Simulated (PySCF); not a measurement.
# C5H8OS2: a tour of settings, part 2 of 2

PySCF 2.14.0. Atoms count from 0. Earlier steps stand in the parts before.

## Step 4: Indirect couplings: PBE0/cc-pVDZ in methanol

The job: settings as JSON, then the geometry in Å.

```
{"job": {"kind": "j", "xc": "PBE0", "basis": "cc-pVDZ", "solvent": "methanol"}, "charge": 0, "multiplicity": 1}
O      1.175237    -0.868595    -1.571906
C      1.079119    -1.411683    -0.502765
C      0.065055    -1.103999     0.555769
C     -1.277885    -0.511356     0.145928
C     -1.212094     0.761374    -0.687712
S     -0.552985     2.168393     0.264397
C      1.101071     1.488892     0.517984
S      1.099689     0.024192     1.591635
H      1.836334    -2.140038    -0.158546
H     -0.090647    -1.972272     1.198388
H     -1.855128    -0.313203     1.053250
H     -1.806458    -1.273348    -0.434919
H     -0.591906     0.632782    -1.573820
H     -2.215272     1.062060    -0.985904
H      1.702518     2.239033     1.023381
H      1.535752     1.226711    -0.446571
```

Level: PBE0/cc-pVDZ indirect spin-spin coupling, non-relativistic, IEF-PCM methanol.

Log:

```text
coarse grid: 14728 points
cycle   1  E = -1066.2610131472  dE =  1.201e+00  |g| = 7.142e-01  |ddm| = 7.263e+00
cycle   2  E = -1065.9865182711  dE =  2.745e-01  |g| = 1.381e+00  |ddm| = 2.579e+00
cycle   3  E = -1066.3642339899  dE = -3.777e-01  |g| = 7.972e-02  |ddm| = 1.693e+00
cycle   4  E = -1066.3654829712  dE = -1.249e-03  |g| = 4.289e-02  |ddm| = 2.302e-01
cycle   5  E = -1066.3659315873  dE = -4.486e-04  |g| = 1.159e-02  |ddm| = 8.459e-02
cycle   6  E = -1066.3659669039  dE = -3.532e-05  |g| = 2.375e-03  |ddm| = 2.434e-02
cycle   7  E = -1066.3659681893  dE = -1.285e-06  |g| = 7.827e-04  |ddm| = 4.755e-03
final grid: 133720 points
cycle   8  E = -1066.3835856525  dE = -2.533e-05  |g| = 1.238e-02  |ddm| = 7.324e-02
cycle   9  E = -1066.3835357208  dE =  4.993e-05  |g| = 1.963e-02  |ddm| = 4.640e-02
cycle  10  E = -1066.3836213576  dE = -8.564e-05  |g| = 2.330e-03  |ddm| = 2.722e-02
cycle  11  E = -1066.3836224802  dE = -1.123e-06  |g| = 3.424e-04  |ddm| = 3.677e-03
cycle  12  E = -1066.3836225071  dE = -2.698e-08  |g| = 9.865e-05  |ddm| = 6.084e-04
cycle  13  E = -1066.3836225095  dE = -2.344e-09  |g| = 2.796e-05  |ddm| = 1.996e-04
cycle  14  E = -1066.3836225097  dE = -2.181e-10  |g| = 6.425e-06  |ddm| = 6.913e-05
converged SCF energy = -1066.3836225097

Indirect spin-spin couplings (Hz)
  i      j    bonds     total        FC       PSO       DSO        SD
  0 O    1 C    1     11.602    -5.767    17.467    -0.097         -
  0 O    2 C    2     -1.088    -2.029     0.931     0.011         -
  0 O    3 C    3      0.191     0.180     0.021    -0.010         -
  0 O    4 C    4     -1.730    -1.695     0.001    -0.036         -
  0 O    6 C    4     -0.894    -0.853    -0.009    -0.033         -
  0 O    8 H    2     -1.997    -4.934     2.611     0.326         -
  0 O    9 H    3     -1.615    -2.426     0.537     0.275         -
  0 O   10 H    4      0.171     0.059    -0.083     0.196         -
  0 O   12 H    5      0.445     0.337     0.482    -0.374         -
  0 O   14 H    5     -0.217    -0.132    -0.185     0.100         -
  0 O   15 H    5     -0.709    -0.118    -0.220    -0.371         -
  1 C    2 C    1     52.167    53.583    -1.757     0.341         -
  1 C    3 C    2     -1.129    -1.079    -0.104     0.054         -
  1 C    4 C    3      0.505     0.512    -0.042     0.035         -
  1 C    5 S    4      0.230     0.227     0.011    -0.008         -
  1 C    6 C    3      0.368     0.318    -0.011     0.062         -
  1 C    7 S    2      2.297     2.330    -0.059     0.027         -
  1 C    8 H    1    171.246   171.238    -1.213     1.222         -
  1 C    9 H    2     -1.403    -1.135    -0.408     0.140         -
  1 C   10 H    3      6.958     7.062     0.202    -0.305         -
  1 C   11 H    3      1.035     0.972    -0.065     0.128         -
  1 C   12 H    4     -0.164    -0.018    -0.346     0.200         -
  1 C   13 H    4     -0.426    -0.302     0.142    -0.266         -
  1 C   15 H    4      0.668     0.383    -0.148     0.433         -
  2 C    3 C    1     51.119    51.578    -0.766     0.307         -
  2 C    4 C    2     -2.568    -2.640    -0.004     0.076         -
  2 C    5 S    3      0.207     0.254    -0.052     0.005         -
  2 C    6 C    2     -0.661    -0.843     0.122     0.060         -
  2 C    7 S    1     -6.054    -7.406     1.294     0.059         -
  2 C    8 H    2     22.819    23.016    -0.248     0.051         -
  2 C    9 H    1    152.372   151.150    -0.040     1.262         -
  2 C   10 H    2     -2.938    -3.049    -0.062     0.173         -
  2 C   11 H    2      0.221    -0.004     0.072     0.153         -
  2 C   12 H    3      1.652     1.521    -0.091     0.222         -
  2 C   13 H    3      5.476     5.536     0.228    -0.288         -
  2 C   14 H    3      3.687     3.904     0.171    -0.388         -
  2 C   15 H    3      1.128     0.968    -0.050     0.210         -
  3 C    4 C    1     48.574    48.848    -0.550     0.276         -
  3 C    5 S    2      0.774     0.799    -0.035     0.010         -
  3 C    6 C    3      2.985     2.995    -0.048     0.038         -
  3 C    7 S    2      0.543     0.473     0.061     0.009         -
  3 C    8 H    3      3.063     3.180     0.212    -0.329         -
  3 C    9 H    2     -2.339    -2.408     0.013     0.055         -
  3 C   10 H    1    143.771   142.259     0.419     1.092         -
  3 C   11 H    1    138.258   136.688     0.529     1.041         -
  3 C   12 H    2     -0.747    -0.843     0.022     0.073         -
  3 C   13 H    2     -2.135    -2.202     0.056     0.011         -
  3 C   14 H    4     -0.684    -0.503     0.161    -0.342         -
  3 C   15 H    4      0.496     0.442     0.029     0.024         -
  4 C    5 S    1     -6.100    -7.167     1.018     0.049         -
  4 C    6 C    2     -0.835    -0.913     0.015     0.063         -
  4 C    7 S    3      0.247     0.289    -0.045     0.003         -
  4 C    9 H    3      5.762     5.835     0.245    -0.318         -
  4 C   10 H    2     -4.045    -4.147     0.023     0.078         -
  4 C   11 H    2     -0.357    -0.568     0.157     0.054         -
  4 C   12 H    1    149.161   147.933     0.062     1.166         -
  4 C   13 H    1    143.508   142.197     0.265     1.046         -
  4 C   14 H    3      4.623     4.836     0.193    -0.406         -
  4 C   15 H    3      2.470     2.261    -0.094     0.303         -
  5 S    6 C    1     -9.845    -9.948     0.049     0.053         -
  5 S   10 H    3      0.560     0.522    -0.002     0.040         -
  5 S   11 H    3      2.140     2.306    -0.065    -0.101         -
  5 S   12 H    2     -0.954    -0.974     0.022    -0.001         -
  5 S   13 H    2      3.571     3.237     0.342    -0.008         -
  5 S   14 H    2      3.086     2.934     0.164    -0.012         -
  5 S   15 H    2     -0.778    -0.751    -0.027     0.000         -
  6 C    7 S    1    -11.381   -11.141    -0.294     0.055         -
  6 C    9 H    3      4.318     4.519     0.199    -0.400         -
  6 C   12 H    3      1.953     1.767    -0.105     0.291         -
  6 C   13 H    3      5.962     6.172     0.186    -0.397         -
  6 C   14 H    1    149.890   148.701     0.075     1.114         -
  6 C   15 H    1    155.881   154.689    -0.053     1.245         -
  7 S    8 H    3      0.010     0.046    -0.058     0.021         -
  7 S    9 H    2      2.486     1.916     0.555     0.015         -
  7 S   10 H    3      0.276     0.254    -0.009     0.031         -
  7 S   11 H    3      1.419     1.570    -0.049    -0.101         -
  7 S   12 H    4      0.413     0.311     0.129    -0.027         -
  7 S   14 H    2      4.417     4.314     0.103     0.000         -
  7 S   15 H    2     -0.686    -0.769     0.076     0.008         -
  8 H    9 H    3      0.916     0.359    -0.136     0.694         -
  8 H   10 H    4      0.957     1.368     1.104    -1.516         -
  8 H   11 H    4     -0.514    -0.258     0.746    -1.002         -
  8 H   12 H    5     -0.414    -0.023     0.796    -1.186         -
  8 H   13 H    5     -0.208     0.269     1.031    -1.507         -
  8 H   14 H    5     -0.531    -0.089     0.630    -1.072         -
  8 H   15 H    5     -0.163    -0.200     0.173    -0.136         -
  9 H   10 H    3      2.530     2.087    -0.007     0.449         -
  9 H   11 H    3      2.751     2.475     0.155     0.120         -
  9 H   12 H    4     -0.809    -0.438     1.028    -1.398         -
  9 H   13 H    4     -0.196     0.165     1.116    -1.477         -
  9 H   14 H    4     -0.685     0.221     1.020    -1.926         -
  9 H   15 H    4     -1.022    -0.422     0.924    -1.524         -
 10 H   11 H    2    -13.136   -13.014     1.580    -1.702         -
 10 H   12 H    3      8.689     9.332     1.671    -2.315         -
 10 H   13 H    3      2.098     1.798     0.262     0.038         -
 10 H   14 H    5     -0.254     0.336     0.641    -1.231         -
 10 H   15 H    5     -0.381     0.058     0.762    -1.201         -
 11 H   12 H    3      1.162     0.926     0.207     0.029         -
 11 H   13 H    3      3.634     3.339     0.127     0.167         -
 11 H   14 H    5      0.495     1.180     1.050    -1.734         -
 11 H   15 H    5     -0.296    -0.045     0.663    -0.915         -
 12 H   13 H    2    -11.825   -11.824     1.627    -1.628         -
 12 H   14 H    4     -0.894    -0.412     0.692    -1.174         -
 12 H   15 H    4      1.234     0.105    -1.579     2.708         -
 13 H   14 H    4      0.315     1.215     1.046    -1.946         -
 13 H   15 H    4     -0.835    -0.398     0.742    -1.179         -
 14 H   15 H    2    -11.271   -11.453     1.714    -1.533         -
```

It took 41 s on 1 thread of Intel Xeon Platinum 8259CL at 2.50GHz, shared host; peak memory 1 GiB.

This basis has no tight s functions, so the Fermi-contact terms are rough.

In short: J(C1,H8) 171.2 Hz, J(C6,H15) 155.9 Hz, J(C2,H9) 152.4 Hz.

## Step 5: NMR shieldings: B97-D/pcSseg-1

Settings changed since step 4:

```diff
@@ -1,4 +1,4 @@
-{"job": {"kind": "j", "xc": "PBE0", "basis": "cc-pVDZ", "solvent": "methanol"}, "charge": 0, "multiplicity": 1}
+{"job": {"kind": "nmr", "xc": "B97-D", "basis": "pcSseg-1", "pop": true, "scf": {"max_cycle": 71}}, "charge": 0, "multiplicity": 1}
 O      1.175237    -0.868595    -1.571906
-C      1.079119    -1.411683    -0.502765
+C      1.050284    -1.574609    -0.182023
 C      0.065055    -1.103999     0.555769
```

With the program's defaults for keys left out, this is: GIAO B97-D/pcSseg-1 NMR shielding, non-relativistic, gas phase.

Log:

```text
final grid: 133720 points
cycle   1  E = -1066.2830954847  dE =  1.054e+00  |g| = 1.109e+00  |ddm| = 3.861e+00
cycle   2  E = -1060.4960295961  dE =  5.787e+00  |g| = 3.397e+00  |ddm| = 8.310e+00
cycle   3  E = -1066.3396174725  dE = -5.844e+00  |g| = 8.598e-01  |ddm| = 8.279e+00
cycle   4  E = -1066.4944313126  dE = -1.548e-01  |g| = 5.559e-01  |ddm| = 1.158e+00
cycle   5  E = -1066.4789028992  dE =  1.553e-02  |g| = 5.620e-01  |ddm| = 8.640e-01
cycle   6  E = -1066.5606138860  dE = -8.171e-02  |g| = 2.239e-01  |ddm| = 6.975e-01
cycle   7  E = -1066.5700795992  dE = -9.466e-03  |g| = 8.895e-02  |ddm| = 2.753e-01
cycle   8  E = -1066.5711964850  dE = -1.117e-03  |g| = 6.395e-02  |ddm| = 1.015e-01
cycle   9  E = -1066.5720134538  dE = -8.170e-04  |g| = 2.498e-02  |ddm| = 5.082e-02
cycle  10  E = -1066.5721519630  dE = -1.385e-04  |g| = 8.621e-03  |ddm| = 2.365e-02
cycle  11  E = -1066.5721665227  dE = -1.456e-05  |g| = 2.963e-03  |ddm| = 9.862e-03
cycle  12  E = -1066.5721689346  dE = -2.412e-06  |g| = 3.951e-04  |ddm| = 3.632e-03
cycle  13  E = -1066.5721689438  dE = -9.277e-09  |g| = 3.526e-04  |ddm| = 9.142e-04
cycle  14  E = -1066.5721689768  dE = -3.292e-08  |g| = 1.099e-04  |ddm| = 4.437e-04
cycle  15  E = -1066.5721689795  dE = -2.749e-09  |g| = 5.170e-05  |ddm| = 1.506e-04
cycle  16  E = -1066.5721689801  dE = -6.148e-10  |g| = 1.542e-05  |ddm| = 5.309e-05
converged SCF energy = -1066.5721689801

GIAO shielding tensors (ppm)
atom      isotropic    diamagn.    paramagn.     s11        s22        s33       span
  0 O     -862.210     400.256   -1262.466  -1782.845   -929.404    125.617   1908.462
  1 C      -91.154     248.849    -340.003   -279.670    -94.153    100.361    380.031
  2 C      144.872     248.305    -103.433    129.669    141.676    163.270     33.602
  3 C      148.749     244.045     -95.296    131.372    141.006    173.869     42.497
  4 C      145.742     247.442    -101.700    140.154    145.002    152.069     11.915
  5 S      454.166    1056.046    -601.881    303.055    501.127    558.316    255.261
  6 C      139.071     251.310    -112.238    109.084    141.385    166.745     57.660
  7 S      431.941    1056.164    -624.222    300.511    462.105    533.208    232.696
  8 H       17.519      34.076     -16.558      3.541     22.919     26.096     22.555
  9 H       27.536      29.410      -1.874     22.308     24.957     35.343     13.035
 10 H       29.515      28.925       0.591     26.238     27.625     34.683      8.445
 11 H       29.187      28.525       0.662     24.932     27.538     35.090     10.158
 12 H       26.597      29.482      -2.885     23.011     23.933     32.847      9.835
 13 H       29.651      28.710       0.940     24.285     27.764     36.903     12.618
 14 H       28.604      28.939      -0.335     22.462     27.334     36.014     13.553
 15 H       27.858      29.986      -2.128     22.520     27.608     33.446     10.925
```

Run time: 89 s. Hardware: 1 thread of Intel Xeon Platinum 8259CL at 2.50GHz, shared host; peak memory 0.93 GiB.

A normal end doesn't make this result sound: one atom of the first bond was moved so that the bond is 1.3 times as long.

## Step 6: Excited states and response: X3LYP/def2-SVPD

Settings changed since step 5:

```diff
@@ -1,4 +1,4 @@
-{"job": {"kind": "nmr", "xc": "B97-D", "basis": "pcSseg-1", "pop": true, "scf": {"max_cycle": 71}}, "charge": 0, "multiplicity": 1}
+{"job": {"kind": "uv", "xc": "X3LYP", "basis": "def2-SVPD", "nstates": 25, "ntriplets": 0, "tda": true}, "charge": 0, "multiplicity": 1}
 O      1.175237    -0.868595    -1.571906
-C      1.050284    -1.574609    -0.182023
+C      1.079119    -1.411683    -0.502765
 C      0.065055    -1.103999     0.555769
```

With the program's defaults for keys left out, this is: TDA X3LYP/def2-SVPD, vertical, gas phase, core orbitals frozen in the response.

Log:

```text
coarse grid: 14728 points
cycle   1  E = -1066.0759593470  dE =  1.082e+00  |g| = 7.700e-01  |ddm| = 5.973e+00
cycle   2  E = -1065.5501822852  dE =  5.258e-01  |g| = 1.776e+00  |ddm| = 3.206e+00
cycle   3  E = -1066.1977119117  dE = -6.475e-01  |g| = 1.115e-01  |ddm| = 2.411e+00
cycle   4  E = -1066.2000861644  dE = -2.374e-03  |g| = 6.798e-02  |ddm| = 3.342e-01
cycle   5  E = -1066.2012428218  dE = -1.157e-03  |g| = 1.793e-02  |ddm| = 1.522e-01
cycle   6  E = -1066.2013262932  dE = -8.347e-05  |g| = 4.459e-03  |ddm| = 4.858e-02
cycle   7  E = -1066.2013309553  dE = -4.662e-06  |g| = 1.741e-03  |ddm| = 1.050e-02
final grid: 133720 points
cycle   8  E = -1066.3288242413  dE = -5.870e-05  |g| = 5.829e-03  |ddm| = 1.579e-01
cycle   9  E = -1066.3288102267  dE =  1.401e-05  |g| = 1.001e-02  |ddm| = 2.178e-02
cycle  10  E = -1066.3288321819  dE = -2.196e-05  |g| = 1.625e-03  |ddm| = 1.302e-02
cycle  11  E = -1066.3288326779  dE = -4.960e-07  |g| = 3.959e-04  |ddm| = 2.264e-03
cycle  12  E = -1066.3288327139  dE = -3.600e-08  |g| = 1.114e-04  |ddm| = 9.661e-04
cycle  13  E = -1066.3288327169  dE = -2.971e-09  |g| = 3.939e-05  |ddm| = 2.720e-04
cycle  14  E = -1066.3288327173  dE = -4.059e-10  |g| = 7.077e-06  |ddm| = 9.583e-05
converged SCF energy = -1066.3288327173

Static polarisability (au): isotropic 100.088, principal 88.626 102.358 109.279

Singlet excitations
state   eV       nm        f      main configurations
  1   4.1649    297.7   0.00021   H->L 0.62, H-1->L 0.21, H-2->L 0.15
  2   4.3138    287.4   0.02155   H-1->L 0.43, H->L 0.36, H-2->L 0.17
  3   4.9960    248.2   0.01140   H->L+1 0.49, H-2->L 0.27, H-1->L 0.12
  4   5.0303    246.5   0.02769   H-2->L 0.36, H->L+1 0.36, H-1->L 0.17
  5   5.5358    224.0   0.02347   H-1->L+1 0.64, H->L+3 0.16, H->L+2 0.08
  6   5.6319    220.1   0.01841   H->L+2 0.80
  7   5.7953    213.9   0.00002   H->L+3 0.71, H-1->L+1 0.20
  8   6.0476    205.0   0.02321   H->L+4 0.42, H-1->L+2 0.27, H->L+5 0.25
  9   6.1355    202.1   0.01354   H->L+5 0.49, H->L+4 0.45
 10   6.1594    201.3   0.01037   H-1->L+2 0.66, H->L+5 0.19
 11   6.4203    193.1   0.00310   H-1->L+3 0.65, H->L+6 0.13, H-1->L+4 0.08
 12   6.4633    191.8   0.04254   H->L+6 0.76, H-1->L+3 0.10
 13   6.5828    188.3   0.00261   H-2->L+1 0.85
 14   6.6326    186.9   0.00777   H-1->L+4 0.65, H-1->L+3 0.12, H-1->L+5 0.12
 15   6.7280    184.3   0.00033   H-3->L 0.88
 16   6.7781    182.9   0.00363   H-1->L+5 0.54, H->L+7 0.11
 17   6.8433    181.2   0.06974   H->L+7 0.28, H->L+8 0.23, H-1->L+5 0.21
 18   6.9135    179.3   0.01056   H->L+8 0.46, H->L+7 0.28
 19   6.9540    178.3   0.06031   H-4->L 0.28, H-1->L+6 0.24, H->L+7 0.14
 20   6.9615    178.1   0.02025   H-2->L+2 0.66, H-1->L+6 0.20
 21   7.0820    175.1   0.02038   H-1->L+6 0.41, H-4->L 0.29, H-2->L+2 0.13
 22   7.1892    172.5   0.00442   H->L+9 0.40, H->L+10 0.26, H->L+8 0.17
 23   7.2877    170.1   0.04279   H->L+10 0.36, H->L+9 0.24, H-2->L+3 0.16
 24   7.3062    169.7   0.02190   H-2->L+3 0.54, H->L+10 0.17, H-2->L+4 0.08
 25   7.3495    168.7   0.04194   H-1->L+7 0.63, H-2->L+4 0.15
```

Run time: 62 s. Hardware: 1 thread of Intel Xeon Platinum 8259CL at 2.50GHz, shared host; peak memory 1.2 GiB.

This run: HOMO -6.31 eV, LUMO -1.25 eV; lowest singlet 4.16 eV.

## Step 7: Run by run: electronic excitations

Excitations and ground-state properties, with basis size and wall time:

```csv
run,lowest singlet (eV),brightest (eV),f,gap (eV),α (Å³),μ (D),functions,time
wB97X-D/def2-SVPD,4.37,4.37,0.007,9.02,14.44,2.19,241,66 s
X3LYP/def2-SVPD,4.16,6.84,0.070,5.07,14.83,2.12,241,62 s
```

## Step 8: Side by side: spin-spin couplings

Couplings (Hz), with basis size and wall time:

```csv
run,C1–H8,C6–H15,C2–H9,C6–H14,C4–H12,C4–H13,C3–H10,functions,time
PBE0/3-21G in dimethylsulfoxide,130.7,118.5,116.8,116.1,114.0,109.2,108.4,96,18 s
PBE0/cc-pVDZ in methanol,171.2,155.9,152.4,149.9,149.2,143.5,143.8,160,41 s
```

## Step 9: Summary of results

This closing draws on all 2 parts.

```
                                                                  quantity                                            value
                                        lowest singlet (wB97X-D/def2-SVPD)                      4.37 eV (284 nm), f = 0.007
                                                            lowest triplet                                          3.79 eV
potential on the surface of density 0.002 e/bohr³, 1st and 99th percentile                               -1.36 V and 1.38 V
                                largest coupling of the table (PBE0/3-21G)                          ¹J(C,H) C1–H8, 130.7 Hz
                                               range of the lowest singlet                                  4.16 to 4.37 eV
                                   range of J(C1,H8), mean over like pairs                                130.7 to 171.2 Hz
                                             property runs in this session  5, of which 0 failed and 1 gave unsound results
```

**Reading.** Single values in the summary come from the first sound run of each kind (wB97X-D/def2-SVPD; PBE0/3-21G), which need not be the best level. The lowest singlet, at 4.37 eV, is HOMO−1→LUMO 0.46, HOMO−2→LUMO 0.45 and is weak. The lowest triplet lies 0.58 eV below the lowest singlet. The basis of PBE0/3-21G has no polarisation functions, so its couplings are far from converged. Of the pairs tabulated at PBE0/3-21G, C1–H8 couples most strongly (130.7 Hz; Fermi contact 130.1 Hz). Couplings across rotatable bonds belong to this one conformer; where others are populated, the observed values are averages. The lowest singlet runs from 4.16 eV (X3LYP/def2-SVPD) to 4.37 eV (wB97X-D/def2-SVPD), while the orbital gap spans 5.07 to 9.02 eV: the excitation energy moves far less from run to run than the orbital gap does. The lowest state need not be the same one in every run. The runs solved for a few states only, so the brightest column depends on that window. The coupling C1–H8, as a mean over pairs of its kind, runs from 130.7 Hz (PBE0/3-21G in dimethylsulfoxide) to 171.2 Hz (PBE0/cc-pVDZ in methanol). Couplings from bases without tight functions are rough.
